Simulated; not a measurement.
# CrTe3: from a guess to a relaxed structure

Aim: relax a trial structure of CrTe3 and see where it ends.

Computed with an electronic-structure code (DFT PBE, scalar-relativistic, plane waves, PAW, unless a step's input says otherwise).

## Step 1: Starting point

Symmetry: P6/mmm, No. 191, hexagonal system. Conventional cell: a = 5.172 Å, b = 5.172 Å, c = 5.981 Å, α = 90.00°, β = 90.00°, γ = 120.00°. Cr (site symmetry 6/mmm) is surrounded by 12 Te at 3.95 Å. Te (site symmetry mmm) has 4 Te at 2.59 Å as nearest neighbours.

Coordinates:

```xyz
4
Lattice="5.1715 0.0000 0.0000 -2.5858 4.4787 0.0000 0.0000 0.0000 5.9810" Properties=species:S:1:pos:R:3 pbc="T T T"
Cr    0.0000    0.0000    0.0000
Te    2.5858    0.0000    2.9905
Te   -1.2929    2.2393    2.9905
Te    1.2929    2.2393    2.9905
```

The cell is invented: random cell by space group and Wyckoff sites (P6/mmm, No. 191). Lengths come from tabulated atomic sizes and are only a guess.

## Step 2: Probe: one point on a coarse mesh

Input file input.yaml:

```yaml
crystal:
  lattice:
    - [5.17151592, 0.0, 0.0]
    - [-2.58575796, 4.47866416, 0.0]
    - [0.0, 0.0, 5.9809572]
  atoms:
    - { symbol: Cr, position: [0.0, 0.0, 0.0], spin: 3.0 }
    - { symbol: Te, position: [0.5, 0.0, 0.5] }
    - { symbol: Te, position: [0.0, 0.5, 0.5] }
    - { symbol: Te, position: [0.5, 0.5, 0.5] }
basis:
  ecutwfc: 420
kpoints:
  mp_grid: { grid: [6, 6, 4] }
hamiltonian:
  xc: pbe
scf:
  occupations: { method: gaussian, width: 0.1 }
  lower_state_search: "off"
output:
  forces: true
  stress: true
  eigenvalues: true
  populations: true
magnetization:
  spin_polarized: true
```

The run is started by

```console
$ dft run input.yaml --threads 1 --pin off --max-ram 2560MiB --backend cpu --events-out ev --progress --plain --runs-dir out
```

Output, shortened:

```text
Warning: RAYON_NUM_THREADS=1 ignored (pool sized by the plan → 1); use --threads N
[...]
Pseudopotentials: kind: paw
Pseudopotential: Cr, paw, valence charge 14, recommended cutoff 420 eV (normal), Cr.paw
Pseudopotential: Te, paw, valence charge 16, recommended cutoff 420 eV (normal), Te.paw
Functional definition: PBE
[...]
Crystal: 4 atoms, lattice volume = 138.528 Å³
Basis set: ecut = 420 eV, 2677 PW (Γ), exchange–correlation on 72×72×80 points (8 copies of the dense FFT grid, shifted against one another)
Bands: 39, of which v1, the nominal top of the filled ones, is band 31 counted from 1 (30 counted from 0)
Symmetry: 24 space group operations
Space group: P6/mmm (ITA 191), of the structure as read, at distance tolerance 5.2e-5 Å
[...]
Fermi energy:    7.715781 eV
[...]
--- Forces (eV/Å), atoms counted from 1 ---
  atom   1  Cr     0.00000000    -0.00000000     0.00000000
  atom   2  Te     0.00000000    -0.00000000     0.00000000
  atom   3  Te     0.00000000    -0.00000000     0.00000000
  atom   4  Te     0.00000000    -0.00000000     0.00000000
[...]
--- Stress (GPa, compression-positive) ---
       38.357283       0.000000       0.000000
        0.000000      38.357283       0.000000
        0.000000       0.000000      -4.533110
  P = ⅓ Tr σ = 24.0605 GPa (240.605 kbar)
--- Band table (eV; the first three rows and the last of 42) ---
[...]
--- Löwdin populations: 4 sites ---
  site symbol       q [e]    m [muB]
     0     Cr     13.7010     5.2762
     1     Te     15.9585    -0.1380
     2     Te     15.9585    -0.1380
     3     Te     15.9585    -0.1380
  spilling = 0.006831 (of n_electrons = 62.000000)
```

Wall time 15 s (1 thread of Arm Neoverse V2, shared host); peak memory 0.49 GiB.

Per atom:

| atom | moment in the atom's sphere (μB) | Löwdin electrons |
| --- | --- | --- |
| Cr1 | 4.94 | 13.70 |
| Te2 | -0.06 | 15.96 |
| Te3 | -0.06 | 15.96 |
| Te4 | -0.06 | 15.96 |

The Löwdin counts miss 0.42 of the 62 electrons, which the atomic orbitals do not span, so they are no charges.

From the probe: pressure 24.1 GPa, largest force 0.00 eV/Å, gap on this mesh none (metal). A cheap, loose relaxation comes first.

## Step 3: Rough relaxation on the coarse mesh

input.yaml, as its differences from that of step 2:

```diff
@@ -26 +26,6 @@
   spin_polarized: true
+relax:
+  adjacent_minimum: "off"
+  f_tol: 0.04
+  max_steps: 70
+  cell: { stress_tol: 0.4 }
```

The run is started by

```console
$ dft run input.yaml --threads 1 --pin off --max-ram 2560MiB --backend cpu --events-out ev --progress --plain --runs-dir out
```

Output:

```text
Warning: RAYON_NUM_THREADS=1 ignored (pool sized by the plan → 1); use --threads N
Engine: dft, aarch64-unknown-linux-gnu
Pseudopotentials: kind: paw
Pseudopotential: Cr, paw, valence charge 14, recommended cutoff 420 eV (normal), Cr.paw
Pseudopotential: Te, paw, valence charge 16, recommended cutoff 420 eV (normal), Te.paw
Functional definition: PBE
  parameter kappa = 0.804
  parameter beta = 0.06672455060314922
  exchange = pbe_x(kappa = kappa, mu = beta*pi^2/3)
  correlation = pbe_c(beta = beta)
Crystal: 4 atoms, lattice volume = 138.528 Å³
Basis set: ecut = 420 eV, 2677 PW (Γ), exchange–correlation on 72×72×80 points (8 copies of the dense FFT grid, shifted against one another)
Bands: 39, of which v1, the nominal top of the filled ones, is band 31 counted from 1 (30 counted from 0)
Symmetry: 24 space group operations
Space group: P6/mmm (ITA 191), of the structure as read, at distance tolerance 5.2e-5 Å
Magnetic group: BNS 191.233 (UNI 1463), of the structure as read, at distance tolerance 5.2e-5 Å
k-points: 21 of 144
Non-local potential: Cr, projectors of the file, l = 0: 3, l = 1: 2, l = 2: 3, l = 3: 1
Non-local potential: Te, projectors of the file, l = 0: 2, l = 1: 2, l = 2: 2, l = 3: 2
PAW form: soft (Blöchl's): semilocal exchange-correlation on the pseudo side does not see the compensation charge
PAW one-centre angular grid: Cr, 590 points (default); XC on 64 Gauss nodes
PAW one-centre angular grid: Te, 590 points (default); XC on 64 Gauss nodes
Initial density: superposition of atomic densities (chi_scale 0.1, normalization cell)
Starting moments: Σ|m| = 3 μB on 1 of 4 sites
Initial wavefunctions: pseudopotential atomic-orbital guess
Functional: x = pbe(κ = 0.804, μ = 0.2195149727645171), c = pbe(β = 0.06672455060314922)
SCF iter   1: F=—  HF=-24309.037334 eV  |F-HF|=—  |Δ(HF+E_count)|=         —  Δρ=4.75e-2 (↑9.28e-3 ↓4.75e-2)  dr2=5.46e0  dr2_m=8.60e-1  M=4.383 μB ∫|m|=4.403 μB  β_m=0.30  ethr=3.10e-3  ⟨swp⟩=7.2  Hψ=7098  notcnv=0
preconditioner: auto → Kerker (q_TF=auto, 2.386 Å⁻¹)  [metal: Δε(μ)=0.013 eV  Ē_g=7.421 eV  σ=0.100 eV  W_gap=0.08  n_scr=22 (ndim 8)  ℏωp=15.1 eV  f_vac=0.139  D(μ)=11.19/eV (n_scr^D=120)]
spin=Collinear: Kerker preconditioning applied to the charge; magnetization (m = ρ↑ − ρ↓) channel mixes plain (no charge-response kernel on spin).
SCF iter   2: F=—  HF=-24308.909076 eV  |F-HF|=—  |Δ(HF+E_count)|=   1.28e-1  Δρ=5.35e-2 (↑5.35e-2 ↓3.49e-2)  dr2=7.11e-1  dr2_m=2.41e0  M=4.885 μB ∫|m|=5.172 μB  β_m=0.30  ethr=3.10e-3  ⟨swp⟩=2.8  Hψ=2414  notcnv=0  defer=69
Mixer restart at iter 2: flushing history
spin-set hold released at iteration 2 (the charge has settled, or the pull on large starting moments outlasts its swing): the magnetisation degrees of freedom join the quasi-Newton model from the next iteration; the mixer history was flushed
SCF iter   3: F=—  HF=-24309.057366 eV  |F-HF|=—  |Δ(HF+E_count)|=   1.48e-1  Δρ=2.81e-2 (↑2.81e-2 ↓2.52e-2)  dr2=3.18e-1  dr2_m=8.73e-1  M=4.856 μB ∫|m|=5.165 μB  β_m=0.49  ethr=1.15e-3  ⟨swp⟩=2.5  Hψ=2778  notcnv=0  defer=72
SCF iter   4: F=—  HF=-24309.297743 eV  |F-HF|=—  |Δ(HF+E_count)|=   2.40e-1  Δρ=2.03e-2 (↑2.03e-2 ↓7.52e-3)  dr2=2.68e-1  dr2_m=2.33e-1  M=4.922 μB ∫|m|=5.498 μB  β_m=0.49  ethr=5.13e-4  ⟨swp⟩=2.3  Hψ=2024  notcnv=0  defer=74
SCF iter   5: F=—  HF=-24309.304143 eV  |F-HF|=—  |Δ(HF+E_count)|=   6.40e-3  Δρ=1.87e-3 (↑1.87e-3 ↓1.62e-3)  dr2=2.01e-2  dr2_m=1.36e-3  M=4.908 μB ∫|m|=5.546 μB  β_m=0.74  ethr=4.33e-4  ⟨swp⟩=2.4  Hψ=3285  notcnv=0  defer=73
SCF iter   6: F=—  HF=-24309.313644 eV  |F-HF|=—  |Δ(HF+E_count)|=   9.50e-3  Δρ=2.12e-3 (↑2.12e-3 ↓4.38e-4)  dr2=1.07e-2  dr2_m=1.43e-3  M=4.903 μB ∫|m|=5.570 μB  β_m=0.87  ethr=3.24e-5  ⟨swp⟩=2.1  Hψ=2143  notcnv=0  defer=71
SCF iter   7: F=—  HF=-24309.314409 eV  |F-HF|=—  |Δ(HF+E_count)|=   7.65e-4  Δρ=1.33e-3 (↑1.33e-3 ↓2.91e-4)  dr2=4.45e-3  dr2_m=4.48e-4  M=4.904 μB ∫|m|=5.589 μB  β_m=0.89  ethr=1.73e-5  ⟨swp⟩=1.7  Hψ=1677  notcnv=0  defer=71
SCF iter   8: F=—  HF=-24309.314417 eV  |F-HF|=—  |Δ(HF+E_count)|=   7.64e-6  Δρ=1.85e-4 (↑1.85e-4 ↓9.65e-5)  dr2=2.48e-4  dr2_m=8.51e-6  M=4.905 μB ∫|m|=5.615 μB  β_m=0.95  ethr=7.18e-6  ⟨swp⟩=2.0  Hψ=2289  notcnv=0  defer=71
SCF iter   9: F=—  HF=-24309.314630 eV  |F-HF|=—  |Δ(HF+E_count)|=   2.14e-4  Δρ=5.70e-5 (↑5.70e-5 ↓4.82e-5)  dr2=4.67e-5  dr2_m=1.06e-6  M=4.904 μB ∫|m|=5.612 μB  β_m=0.97  ethr=4.00e-7  ⟨swp⟩=2.0  Hψ=1907  notcnv=0  defer=71
SCF iter  10: F=—  HF=-24309.314673 eV  |F-HF|=—  |Δ(HF+E_count)|=   4.28e-5  Δρ=6.07e-5 (↑6.07e-5 ↓2.01e-5)  dr2=1.16e-5  dr2_m=1.16e-6  M=4.904 μB ∫|m|=5.611 μB  β_m=0.99  ethr=7.53e-8  ⟨swp⟩=2.3  Hψ=2301  notcnv=0  defer=73
SCF iter  11: F=—  HF=-24309.314676 eV  |F-HF|=—  |Δ(HF+E_count)|=   2.40e-6  Δρ=1.04e-5 (↑1.04e-5 ↓1.02e-5)  dr2=1.37e-6  dr2_m=8.16e-9  M=4.905 μB ∫|m|=5.611 μB  β_m=0.99  ethr=1.87e-8  ⟨swp⟩=3.0  Hψ=2838  notcnv=0  defer=73
SCF iter  12: F=—  HF=-24309.314676 eV  |F-HF|=—  |Δ(HF+E_count)|=   8.07e-7  Δρ=5.37e-6 (↑5.37e-6 ↓3.41e-6)  dr2=1.96e-7  dr2_m=5.79e-9  M=4.905 μB ∫|m|=5.611 μB  β_m=1.00  ethr=2.22e-9  ⟨swp⟩=2.1  Hψ=2098  notcnv=0  defer=73
iter 13 did not close the SCF: its close was put off until two iterations running show no level that it waits for move by more than its bar (scf_convergence_deferred on its scf_iter line)
SCF iter  13: F=-24309.314676 eV  HF=-24309.314676 eV  |F-HF|=1.93e-8  |Δ(HF+E_count)|=   1.33e-7  Δρ=1.02e-6 (↑1.02e-6 ↓9.36e-7)  dr2=9.19e-9  dr2_m=1.13e-10  M=4.905 μB ∫|m|=5.611 μB  β_m=1.00  ethr=1.61e-10  ⟨swp⟩=10.8  Hψ=6684  notcnv=0
iter 14 did not close the SCF: its close was put off until two iterations running show no level that it waits for move by more than its bar (scf_convergence_deferred on its scf_iter line)
SCF iter  14: F=-24309.314676 eV  HF=-24309.314676 eV  |F-HF|=1.28e-9  |Δ(HF+E_count)|=   2.48e-8  Δρ=4.01e-7 (↑4.01e-7 ↓2.80e-7)  dr2=6.61e-10  dr2_m=3.51e-11  M=4.905 μB ∫|m|=5.611 μB  β_m=1.00  ethr=1.48e-11  ⟨swp⟩=2.5  Hψ=4434  notcnv=0
SCF iter  15: F=-24309.314676 eV  HF=-24309.314676 eV  |F-HF|=1.31e-10  |Δ(HF+E_count)|=   1.52e-9  Δρ=9.76e-8 (↑9.76e-8 ↓8.07e-8)  dr2=3.56e-11  dr2_m=2.97e-12  M=4.905 μB ∫|m|=5.611 μB  ethr=1.07e-12  ⟨swp⟩=1.1  Hψ=4285  notcnv=0
SCF 1 converged in 15 iterations: F = -24309.314676 eV  dr2 = 3.56e-11
relax step   1: F+E_penalty+E_count = -24309.31467647 eV  Δ(F+E_penalty+E_count) = +0.000e0 eV  max|allowed force component| = 7.363e-30 eV/Å  Δτ_max = 0.0000 Å  P = +24.061 GPa  Ω = 138.528 Å³  (15 SCF iters, dr2 threshold 1.00e-7 eV, accepted)
[... from here on, the SCF cycles and remarks between the steps are left out ...]
relax step   2: F+E_penalty+E_count = -24311.84697428 eV  Δ(F+E_penalty+E_count) = -2.532e0 eV  max|allowed force component| = 3.116e-29 eV/Å  Δτ_max = 0.0000 Å  P = +12.229 GPa  Ω = 151.317 Å³  energy of the carried Pulay correction = -2.533e-3 eV  (9 SCF iters, dr2 threshold 4.00e-7 eV, accepted)
relax step   3: F+E_penalty+E_count = -24313.23386660 eV  Δ(F+E_penalty+E_count) = -1.387e0 eV  max|allowed force component| = 1.775e-29 eV/Å  Δτ_max = 0.0000 Å  P = +4.839 GPa  Ω = 160.822 Å³  energy of the carried Pulay correction = -4.370e-3 eV  (9 SCF iters, dr2 threshold 4.00e-7 eV, accepted)
relax step   4: F+E_penalty+E_count = -24313.82528594 eV  Δ(F+E_penalty+E_count) = -5.914e-1 eV  max|allowed force component| = 8.322e-29 eV/Å  Δτ_max = 0.0000 Å  P = +0.993 GPa  Ω = 162.974 Å³  energy of the carried Pulay correction = -4.928e-3 eV  (9 SCF iters, dr2 threshold 4.00e-7 eV, accepted)
relax step   5: F+E_penalty+E_count = -24314.08554547 eV  Δ(F+E_penalty+E_count) = -2.603e-1 eV  max|allowed force component| = 1.828e-29 eV/Å  Δτ_max = 0.0000 Å  P = -0.641 GPa  Ω = 159.233 Å³  energy of the carried Pulay correction = -4.451e-3 eV  (10 SCF iters, dr2 threshold 4.00e-7 eV, accepted)
relax step   6: F+E_penalty+E_count = -24314.27808754 eV  Δ(F+E_penalty+E_count) = -1.925e-1 eV  max|allowed force component| = 1.913e-29 eV/Å  Δτ_max = 0.0000 Å  P = -1.208 GPa  Ω = 152.102 Å³  energy of the carried Pulay correction = -3.326e-3 eV  (8 SCF iters, dr2 threshold 4.00e-7 eV, accepted)
relax step   7: F+E_penalty+E_count = -24314.45317683 eV  Δ(F+E_penalty+E_count) = -1.751e-1 eV  max|allowed force component| = 5.785e-30 eV/Å  Δτ_max = 0.0000 Å  P = -1.110 GPa  Ω = 143.476 Å³  energy of the carried Pulay correction = -1.835e-3 eV  (8 SCF iters, dr2 threshold 4.00e-7 eV, accepted)
relax step   8: F+E_penalty+E_count = -24314.61844151 eV  Δ(F+E_penalty+E_count) = -1.653e-1 eV  max|allowed force component| = 6.179e-30 eV/Å  Δτ_max = 0.0000 Å  P = -0.716 GPa  Ω = 134.539 Å³  energy of the carried Pulay correction = -1.767e-4 eV  (7 SCF iters, dr2 threshold 4.00e-7 eV, accepted)
relax step   9: F+E_penalty+E_count = -24314.81149268 eV  Δ(F+E_penalty+E_count) = -1.931e-1 eV  max|allowed force component| = 3.944e-30 eV/Å  Δτ_max = 0.0000 Å  P = -0.317 GPa  Ω = 126.186 Å³  energy of the carried Pulay correction = +1.474e-3 eV  (8 SCF iters, dr2 threshold 4.00e-7 eV, accepted)
relax step  10: F+E_penalty+E_count = -24314.98817479 eV  Δ(F+E_penalty+E_count) = -1.767e-1 eV  max|allowed force component| = 7.100e-30 eV/Å  Δτ_max = 0.0000 Å  P = +0.265 GPa  Ω = 118.116 Å³  energy of the carried Pulay correction = +3.174e-3 eV  (10 SCF iters, dr2 threshold 4.00e-7 eV, accepted)
relax step  11: F+E_penalty+E_count = -24315.17959035 eV  Δ(F+E_penalty+E_count) = -1.914e-1 eV  max|allowed force component| = 6.311e-30 eV/Å  Δτ_max = 0.0000 Å  P = +0.893 GPa  Ω = 111.427 Å³  energy of the carried Pulay correction = +4.640e-3 eV  (9 SCF iters, dr2 threshold 4.00e-7 eV, accepted)
relax step  12: F+E_penalty+E_count = -24315.33307342 eV  Δ(F+E_penalty+E_count) = -1.535e-1 eV  max|allowed force component| = 8.152e-30 eV/Å  Δτ_max = 0.0000 Å  P = +1.619 GPa  Ω = 106.295 Å³  energy of the carried Pulay correction = +5.770e-3 eV  (7 SCF iters, dr2 threshold 4.00e-7 eV, accepted)
relax step  13: F+E_penalty+E_count = -24315.29250617 eV  Δ(F+E_penalty+E_count) = +4.057e-2 eV  max|allowed force component| = 8.415e-30 eV/Å  Δτ_max = 0.0000 Å  P = -1.822 GPa  Ω = 113.354 Å³  energy of the carried Pulay correction = +4.082e-3 eV  (8 SCF iters, dr2 threshold 4.00e-7 eV, rejected (line search))
relax step  14: F+E_penalty+E_count = -24315.36065426 eV  Δ(F+E_penalty+E_count) = -2.758e-2 eV  max|allowed force component| = 5.154e-29 eV/Å  Δτ_max = 0.0000 Å  P = +0.153 GPa  Ω = 109.051 Å³  energy of the carried Pulay correction = +5.110e-3 eV  (9 SCF iters, accepted)
relax step  15: F+E_penalty+E_count = -24315.36188923 eV  Δ(F+E_penalty+E_count) = -1.235e-3 eV  max|allowed force component| = 1.275e-29 eV/Å  Δτ_max = 0.0000 Å  P = -0.642 GPa  Ω = 109.838 Å³  energy of the carried Pulay correction = +4.895e-3 eV  (6 SCF iters, dr2 threshold 4.00e-7 eV, accepted)
relax step  16: F+E_penalty+E_count = -24315.36404668 eV  Δ(F+E_penalty+E_count) = -2.157e-3 eV  max|allowed force component| = 3.690e-30 eV/Å  Δτ_max = 0.0000 Å  P = +0.043 GPa  Ω = 108.928 Å³  energy of the carried Pulay correction = +5.128e-3 eV  (6 SCF iters, dr2 threshold 4.00e-7 eV, accepted)
relax step  17: F+E_penalty+E_count = -24315.52930117 eV  Δ(F+E_penalty+E_count) = -1.653e-1 eV  max|allowed force component| = 3.188e-30 eV/Å  Δτ_max = 0.0000 Å  P = +2.369 GPa  Ω = 108.928 Å³  stress off target by 3.55e0 GPa  SCF on the basis re-selected at this cell (its energy is not comparable with the rows above)  (9 SCF iters)
relax step  18: F+E_penalty+E_count = -24315.57476121 eV  Δ(F+E_penalty+E_count) = -4.546e-2 eV  max|allowed force component| = 4.076e-29 eV/Å  Δτ_max = 0.0000 Å  P = +0.458 GPa  Ω = 112.687 Å³  energy of the carried Pulay correction = -7.628e-4 eV  (6 SCF iters, dr2 threshold 4.00e-7 eV, accepted)
relax step  19: F+E_penalty+E_count = -24315.57743718 eV  Δ(F+E_penalty+E_count) = -2.676e-3 eV  max|allowed force component| = 4.207e-30 eV/Å  Δτ_max = 0.0000 Å  P = -0.225 GPa  Ω = 114.233 Å³  energy of the carried Pulay correction = -1.069e-3 eV  (6 SCF iters, dr2 threshold 4.00e-7 eV, accepted)
relax step  20: F+E_penalty+E_count = -24315.57863486 eV  Δ(F+E_penalty+E_count) = -1.198e-3 eV  max|allowed force component| = 8.940e-30 eV/Å  Δτ_max = 0.0000 Å  P = -0.218 GPa  Ω = 114.233 Å³  stress off target by 2.71e-1 GPa  SCF on the basis re-selected at this cell (its energy is not comparable with the rows above)  (6 SCF iters)
basis re-selected at this cell: Δ(F+E_penalty+E_count) = -1.198e-3 eV, ΔP = +0.007 GPa vs the last step (what re-selecting the basis moved, of the pressure what is left beyond the Pulay correction that the steps carried, after the strain that the cell walked since its last selection, with what the two solves' SCF thresholds leave and, on support functions, any second-order correction that the steps lacked; it is no measure of the basis error at this ecutwfc). This SCF's stress stands 2.71e-1 GPa from its target on what of the cell is left free (relax.cell.stress_tol is 4.00e-1 GPa) and its largest allowed force component is 8.94e-30 eV/Å (relax.f_tol is 4.00e-2 eV/Å): within both
SCF converged after 6 iterations
Magnetization: 4.8048 μB (33.4024 up, 28.5976 down)
Absolute magnetization: 5.0578 μB (∫|ρ↑−ρ↓|, with the PAW one-centre terms)
Spin contamination: 0.1653 ħ² per cell (⟨S²⟩ above its minimum at these occupations)
Per-site moments (μB) at R_I (Å): [(4.406784124113865, 1.3302653599171164), (-0.01649730653900269, 1.3190698593689514), (-0.01649730653900265, 1.3190698593689514), (-0.016497306539002467, 1.3190698593689514)]
Free energy (F): -24315.578635 eV
Harris-Foulkes:  -24315.578635 eV  (|F-HF|=4.73e-11)
Internal energy: -24315.568249 eV  (E = F + TS)
E sigma→0 (E₀):  -24315.573442 eV
Entropy (-TS):   -0.010386 eV (-2.596 meV/atom)
Fermi energy:    10.145267 eV
--- Per-component energies (eV) ---
  E_band       = -991.231392
  E_kinetic    = 882.066334
  E_local      = -5127.071222  (includes V_loc(G=0)·N_el)
  E_nonlocal   = -842.922535
  E_hartree    = 2985.341399
  E_xc         = -508.932302
  E_vxc        = -485.473371  (∫ρ·V_xc dr)
  E_paw        = -15188.309049  (= ΣΔE_a)
  E_vpaw       = -1388.513163  (= ΣTr[D̂ρ^β])
  E_aug_tail   = -0.000142  (compensation charges beyond the density's cutoff)
  E_ewald      = -6515.740731
  E_smearing   = -0.010386  (= −TS)
  E_closure    = -0.000000  (closes the sum)
  Σ components = -24315.578635   (vs F -24315.578635, Δ=0.00e0)
--- Forces (eV/Å), atoms counted from 1 ---
  atom   1  Cr    -0.00000000    -0.00000000     0.00000000
  atom   2  Te     0.00000000     0.00000000     0.00000000
  atom   3  Te     0.00000000     0.00000000     0.00000000
  atom   4  Te     0.00000000     0.00000000     0.00000000
  max |Σ_I F_I| component: 9.47e-30 eV/Å
--- Stress (GPa, compression-positive) ---
       -0.271494      -0.000000       0.000000
        0.000000      -0.271494       0.000000
        0.000000       0.000000      -0.111251
  P = ⅓ Tr σ = -0.2181 GPa (-2.181 kbar)
--- Band table (eV; the first three rows and the last of 42) ---
  k-point 0 ↑: bands = ["-62.1986", "-33.6261", "-33.5982", "-33.5982", "-27.1865", "-27.1728", "-27.1728", "-27.1311", "-27.1311", "-27.1123", "-27.1053", "-27.0956", "-27.0956", "-27.0905", "-27.0754", "-27.0754", "-27.0609", "-27.0609", "-27.0547", "-3.4505", "-0.8868", "-0.8868", "3.6714", "5.1300", "5.1300", "7.2752", "9.1543", "9.1660", "9.1660", "9.4920", "9.4920", "10.8999", "11.1585", "11.8743", "11.8743", "13.1877", "13.1877", "16.2408", "16.6804"]
[... 3 lines left out ...]
--- Relaxed structure (18 steps of the walk, 17 accepted, 2 SCFs on fresh bases) ---
  F+E_penalty+E_count = -24315.57863486 eV   max|allowed force component| = 8.940e-30 eV/Å   (the final SCF, on the basis selected at the relaxed cell)
  cell:  # Å, volume = 114.2333 Å³
    - [6.395490227243402, -1.7525689637041835e-33, 0.0]
    - [-3.197745113621701, 5.538657006447898, 0.0]
    - [0.0, 0.0, 3.2248857210111908]
  atoms:
    - { symbol: Cr, position: [6.205270185878618e-35, 4.917464121418371e-35, 0.0] }
    - { symbol: Te, position: [0.5, -9.97377243592107e-35, 0.49999999999999994] }
    - { symbol: Te, position: [-2.7755575615628914e-17, 0.49999999999999994, 0.49999999999999994] }
    - { symbol: Te, position: [0.5, 0.49999999999999994, 0.49999999999999994] }
--- Löwdin populations: 4 sites ---
  site symbol       q [e]    m [muB]
     0     Cr     13.5853     4.8121
     1     Te     16.0542    -0.0239
     2     Te     16.0542    -0.0239
     3     Te     16.0542    -0.0239
  spilling = 0.004067 (of n_electrons = 62.000000)
```

Run time: 3.8 min. Hardware: 1 thread of Arm Neoverse V2, shared host; peak memory 0.51 GiB.

Step by step:

| step | E - E(step 1) (eV/cell) | largest force component (eV/Å) | pressure (GPa) | volume (Å³) |
| --- | --- | --- | --- | --- |
| 1 | 0.0000 | 0.0000 | 24.06 | 138.53 |
| 2 | -2.5323 | 0.0000 | 12.23 | 151.32 |
| 3 | -3.9192 | 0.0000 | 4.84 | 160.82 |
| 4 | -4.5106 | 0.0000 | 0.99 | 162.97 |
| 5 | -4.7709 | 0.0000 | -0.64 | 159.23 |
| 6 | -4.9634 | 0.0000 | -1.21 | 152.10 |
| 7 | -5.1385 | 0.0000 | -1.11 | 143.48 |
| 8 | -5.3038 | 0.0000 | -0.72 | 134.54 |
| 9 | -5.4968 | 0.0000 | -0.32 | 126.19 |
| 10 | -5.6735 | 0.0000 | 0.27 | 118.12 |
| 11 | -5.8649 | 0.0000 | 0.89 | 111.43 |
| 12 | -6.0184 | 0.0000 | 1.62 | 106.29 |
| 13 | -5.9778 | 0.0000 | -1.82 | 113.35 |
| 14 | -6.0460 | 0.0000 | 0.15 | 109.05 |
| 15 | -6.0472 | 0.0000 | -0.64 | 109.84 |
| 16 | -6.0494 | 0.0000 | 0.04 | 108.93 |
| 17 | -6.2146 | 0.0000 | 2.37 | 108.93 |
| 18 | -6.2601 | 0.0000 | 0.46 | 112.69 |
| 19 | -6.2628 | 0.0000 | -0.23 | 114.23 |
| 20 | -6.2640 | 0.0000 | -0.22 | 114.23 |

Step 1 is the start. Steps 17, 20 each repeat the geometry before them on a plane-wave basis chosen anew, so the energy can jump there without any move. Step 13 was tried and not accepted.

|  | before | after | change |
| --- | --- | --- | --- |
| a (Å) | 5.172 | 6.395 | +23.7 % |
| b (Å) | 5.172 | 6.395 | +23.7 % |
| c (Å) | 5.981 | 3.225 | -46.1 % |
| volume (Å³/atom) | 34.63 | 28.56 | -17.5 % |
| shortest distance (Å) | 2.586 | 3.198 | +23.7 % |
| space group (0.01 Å) | P6/mmm | P6/mmm | same |

The run keeps the 24 symmetry operations of the start, so it could not have lowered the symmetry.

Site by site:

| atom | moment in the atom's sphere (μB) | Löwdin electrons |
| --- | --- | --- |
| Cr1 | 4.41 | 13.59 |
| Te2 | -0.02 | 16.05 |
| Te3 | -0.02 | 16.05 |
| Te4 | -0.02 | 16.05 |

The Löwdin counts miss 0.25 of the 62 electrons, which the atomic orbitals do not span, so they are no charges.

[end of part 1 of 3]
